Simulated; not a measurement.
Program: an electronic-structure code.

input.yaml

```yaml
crystal:
  lattice:
    - [0.0, 3.68524, 3.68524]
    - [3.68524, 0.0, 3.68524]
    - [3.68524, 3.68524, 0.0]
  atoms:
    - { symbol: C, position: [-0.05808146, 0.01349934, 0.01828184] }
    - { symbol: C, position: [0.10602589, 0.12808552, 0.0996943] }
    - { symbol: C, position: [-0.01361147, -0.02586071, 0.47775238] }
    - { symbol: C, position: [0.10662374, 0.15171107, 0.60866491] }
    - { symbol: C, position: [0.01046548, 0.47386809, -0.04073422] }
    - { symbol: C, position: [0.10502205, 0.62476229, 0.11450728] }
    - { symbol: C, position: [-0.03484986, 0.50522495, 0.4802137] }
    - { symbol: C, position: [0.13340867, 0.57282307, 0.63119092] }
    - { symbol: C, position: [0.49556385, -0.0301822, -0.0151372] }
    - { symbol: C, position: [0.60791561, 0.11077295, 0.10662355] }
    - { symbol: C, position: [0.45971128, 0.02590824, 0.46935929] }
    - { symbol: C, position: [0.61670551, 0.09658465, 0.61462354] }
    - { symbol: C, position: [0.47863495, 0.49401629, -0.01866331] }
    - { symbol: C, position: [0.61218968, 0.59893721, 0.0904755] }
    - { symbol: C, position: [0.52449497, 0.45571868, 0.4927743] }
    - { symbol: C, position: [0.62403932, 0.60056508, 0.62284275] }
basis:
  ecutwfc: 420.0
kpoints:
  mp_grid: { grid: [3, 3, 3] }
hamiltonian:
  xc: pbe
scf:
  occupations: { method: fermi_dirac, width: 0.24 }
  lower_state_search: "off"
  max_iter: 5
md:
  timestep: 1
  n_steps: 25
  ensemble: nvt_langevin
  temperature: 2240.0
  initial_velocities: maxwell_boltzmann
  seed: 189912
  friction: 0.02
```

Launched with:

```bash
$ dft run input.yaml --threads 1 --pin off --max-ram 3072MiB --backend cpu --events-out ev --progress --plain --runs-dir out
```

What happens when this is run?

The calculation stopped without meeting its thresholds.

```
[...]
Error: did not converge after 5 iterations: dr2 = 1.62e-6 (threshold 1.60e-8), under the density mixer `msr1`, which `scf.mixing.algorithm: auto` chose by the deck's other keys (type `scf.mixing.algorithm: msr1` to keep it); raise `scf.max_iter`, which need not help a stalled SCF, or adjust the mixing (`scf.mixing`) or, under a smearing, its width (`scf.occupations.width`, in either direction: another width is another result); this run sums exchange and correlation on more points than the dense …
```

Cost: the PBE dynamics run behind this (16 atoms in its input) lasted 5.6 s of wall time on one thread of Arm Neoverse V2, with a peak memory of 0.29 GiB. The host was shared with other jobs. The program was a development build.
